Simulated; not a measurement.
**AlFH7NSi2: rigid torsion scan, by script**

The task is a rigid torsion scan, for AlFH7NSi2.

Program: an electronic-structure code, driven from Python. The levels of theory stand in the script. These are calculated values, not measurements.

## Step 1: Starting point

Bond lengths: N1–Al2 1.851 Å, Al2–Si3 2.329 Å, Si3–F4 1.690 Å, Si3–Si5 2.255 Å, N1–H6 1.096 Å, N1–H7 1.074 Å, Al2–H8 1.562 Å, Si3–H9 1.509 Å, Si5–H10 1.487 Å, Si5–H11 1.443 Å, Si5–H12 1.454 Å. Angles (14 of 18 angles, heavy atoms first): N1–Al2–Si3 119.1°, Al2–Si3–F4 113.4°, Al2–Si3–Si5 109.3°, F4–Si3–Si5 107.4°, N1–Al2–H8 121.4°, Si3–Al2–H8 119.5°, Al2–N1–H6 108.7°, Al2–N1–H7 108.9°, Al2–Si3–H9 111.3°, F4–Si3–H9 106.0°, Si5–Si3–H9 109.3°, Si3–Si5–H10 108.5°, Si3–Si5–H11 108.3°, Si3–Si5–H12 108.2°.

The script holds or builds the structure itself.

## Step 2: Script

Input file torsion.py:

```python
"""Energy of AlFH7NSi2 as one group turns about a bond."""

import dft
from ase import Atoms

BASIS = "cc-pVDZ"
XC = "pbe0"
FORCE_TOL = 0.02
METHOD = "mp2"

atoms = Atoms(["N", "Al", "Si", "F", "Si", "H", "H", "H", "H", "H", "H", "H"], positions=[
    (-2.3978, 0.213, -0.9107),
    (-1.468, -0.8534, 0.2831),
    (0.5943, -0.1256, 1.083),
    (0.5043, 1.3236, 1.9479),
    (1.992, 0.211, -0.6544),
    (-3.3359, 0.5312, -0.4409),
    (-1.8689, 1.14, -1.0344),
    (-2.0142, -2.2489, 0.7242),
    (1.2036, -1.1354, 2.0238),
    (3.2989, 0.684, -0.1247),
    (2.1481, -1.0385, -1.3597),
    (1.4206, 1.2437, -1.5031),
])

# relax first, so that the scan starts from a minimum
first = dft.Crystal.molecule_from_ase(atoms).calculation()
first = first.basis(gaussian=BASIS).functional(XC)
first = first.relax(force_tolerance=FORCE_TOL, max_steps=80)
atoms.positions = first.run().report["positions_ang"]

start = atoms.get_dihedral(3, 2, 1, 0)
energies = {}
for turn in range(0, 360, 40):
    turned = atoms.copy()
    turned.set_dihedral(3, 2, 1, 0, start + turn, indices=[0, 1, 5, 6, 7])
    job = (
        dft.Crystal.molecule_from_ase(turned).calculation()
        .basis(gaussian=BASIS)
        .correlation(METHOD)
    )
    energies[round((start + turn) % 360)] = job.run().report["free_energy_ev"]
floor = min(energies.values())
print("dihedral F3-Si2-Al1-N0 (deg)   E - E(min) (eV)")
for angle, e in sorted(energies.items()):
    print(f"{angle:8d} {(e - floor):14.3f}  " + "#" * int(30 * (e - floor) / max(max(energies.values()) - floor, 1e-9)))
```

## Step 3: The calls as engine input

The package turns the script's settings into the engine's input (first run):

```yaml
crystal:
  periodic: [false, false, false]
  atoms:
    - { symbol: "N", position_ang: [-2.3978, 0.213, -0.9107] }
    - { symbol: Al, position_ang: [-1.468, -0.8534, 0.2831] }
    - { symbol: Si, position_ang: [0.5943, -0.1256, 1.083] }
    - { symbol: F, position_ang: [0.5043, 1.3236, 1.9479] }
    - { symbol: Si, position_ang: [1.992, 0.211, -0.6544] }
    - { symbol: H, position_ang: [-3.3359, 0.5312, -0.4409] }
    - { symbol: H, position_ang: [-1.8689, 1.14, -1.0344] }
    - { symbol: H, position_ang: [-2.0142, -2.2489, 0.7242] }
    - { symbol: H, position_ang: [1.2036, -1.1354, 2.0238] }
    - { symbol: H, position_ang: [3.2989, 0.684, -0.1247] }
    - { symbol: H, position_ang: [2.1481, -1.0385, -1.3597] }
    - { symbol: H, position_ang: [1.4206, 1.2437, -1.5031] }
basis:
  gaussian:
    orbitals: cc-pVDZ
hamiltonian:
  xc: pbe0
relax:
  f_tol: 0.02
  max_steps: 80
```

## Step 4: Launch

The run is started by

```console
> python torsion.py
```

What it wrote:

```text
dihedral F3-Si2-Al1-N0 (deg)   E - E(min) (eV)
       5          0.000
      45          0.030  ################
      85          0.043  #######################
     125          0.036  ###################
     165          0.027  ###############
     205          0.034  ###################
     245          0.043  ########################
     285          0.054  ##############################
     325          0.028  ###############
```

It took 4 min on 1 thread of Arm Neoverse V1, shared host; peak memory 0.37 GiB.

## Step 5: Path of the relaxation of run 0

The steps of the relaxation:

```csv
step,E - E(step 1) (eV),largest force component (eV/Å)
1,0.0000,2.1777
2,-0.4411,1.5873
3,-0.5481,2.1790
4,-0.6257,1.6752
5,-0.6283,0.7659
6,-0.7250,0.4088
7,-0.7362,0.0808
8,-0.7366,0.0719
9,-0.7396,0.1689
10,-0.7418,0.2701
11,-0.7447,0.1693
12,-0.7463,0.2581
13,-0.7498,0.2403
14,-0.7515,0.1956
15,-0.7542,0.2487
16,-0.7604,0.0781
17,-0.7625,0.1502
18,-0.7640,0.1824
19,-0.7654,0.1657
20,-0.7662,0.0613
21,-0.7662,0.0896
22,-0.7670,0.0496
23,-0.7673,0.0567
24,-0.7671,0.0555
25,-0.7674,0.0220
26,-0.7675,0.0135
```

Step 1 is the start. Step 24 was tried and not accepted.

Before: Bond lengths: N1–Al2 1.851 Å, Al2–Si3 2.329 Å, Si3–F4 1.690 Å, Si3–Si5 2.255 Å, N1–H6 1.096 Å, N1–H7 1.074 Å, Al2–H8 1.562 Å, Si3–H9 1.509 Å, Si5–H10 1.487 Å, Si5–H11 1.443 Å, Si5–H12 1.454 Å. Angles (14 of 18 angles, heavy atoms first): N1–Al2–Si3 119.1°, Al2–Si3–F4 113.4°, Al2–Si3–Si5 109.3°, F4–Si3–Si5 107.4°, N1–Al2–H8 121.4°, Si3–Al2–H8 119.5°, Al2–N1–H6 108.7°, Al2–N1–H7 108.9°, Al2–Si3–H9 111.3°, F4–Si3–H9 106.0°, Si5–Si3–H9 109.3°, Si3–Si5–H10 108.5°, Si3–Si5–H11 108.3°, Si3–Si5–H12 108.2°.

After: Bond lengths: N1–Al2 1.785 Å, Al2–Si3 2.460 Å, Si3–F4 1.673 Å, Si3–Si5 2.355 Å, N1–H6 1.015 Å, N1–H7 1.015 Å, Al2–H8 1.594 Å, Si3–H9 1.506 Å, Si5–H10 1.500 Å, Si5–H11 1.502 Å, Si5–H12 1.500 Å. Angles (14 of 18 angles, heavy atoms first): N1–Al2–Si3 115.5°, Al2–Si3–F4 107.7°, Al2–Si3–Si5 115.4°, F4–Si3–Si5 107.8°, N1–Al2–H8 118.9°, Si3–Al2–H8 125.7°, Al2–N1–H6 125.8°, Al2–N1–H7 124.2°, Al2–Si3–H9 112.7°, F4–Si3–H9 106.4°, Si5–Si3–H9 106.5°, Si3–Si5–H10 112.0°, Si3–Si5–H11 108.1°, Si3–Si5–H12 110.9°.

Run 0 is this relaxation; the runs after it count from 1.

## Step 6: The engine's runs

The 9 runs, in the order started:

| run | turn (°) | energy from run 1 (eV) | iterations in all | CPU time (s) |
| --- | --- | --- | --- | --- |
| 1 | 0 | 0.0000 | 13 | 2.8 |
| 2 | 40 | 0.0298 | 15 | 3 |
| 3 | 80 | 0.0428 | 12 | 2.9 |
| 4 | 120 | 0.0356 | 12 | 2.8 |
| 5 | 160 | 0.0270 | 14 | 2.9 |
| 6 | 200 | 0.0343 | 14 | 3 |
| 7 | 240 | 0.0430 | 12 | 2.9 |
| 8 | 280 | 0.0536 | 12 | 2.9 |
| 9 | 320 | 0.0282 | 13 | 2.8 |

## Step 7: What came out

| quantity | value |
| --- | --- |
| runs compared | 9 |
| range of energy | 0.054 eV |
| lowest point, turn (°) | 0 |

What this shows: The lowest point lies at a turn of 0°, the highest 0.054 eV (5.2 kJ/mol) above it at 280°. The grid can miss the true lowest and highest points, and the rest of the molecule is held rigid. Run 0: The relaxation took 24 moves; the largest shift is 1.514 Å, of atom 7 (H). So large a move can change the bonding: the results belong to the relaxed structure. The scan is rigid and the energies are electronic, in a modest basis. With rigid groups the curve can differ much from the relaxed path, the start wasn't checked as a minimum of this torsion, and equivalent turns needn't return to the same energy. The start is relaxed with a density functional and scanned with the wavefunction method, so it isn't exactly that method's minimum.
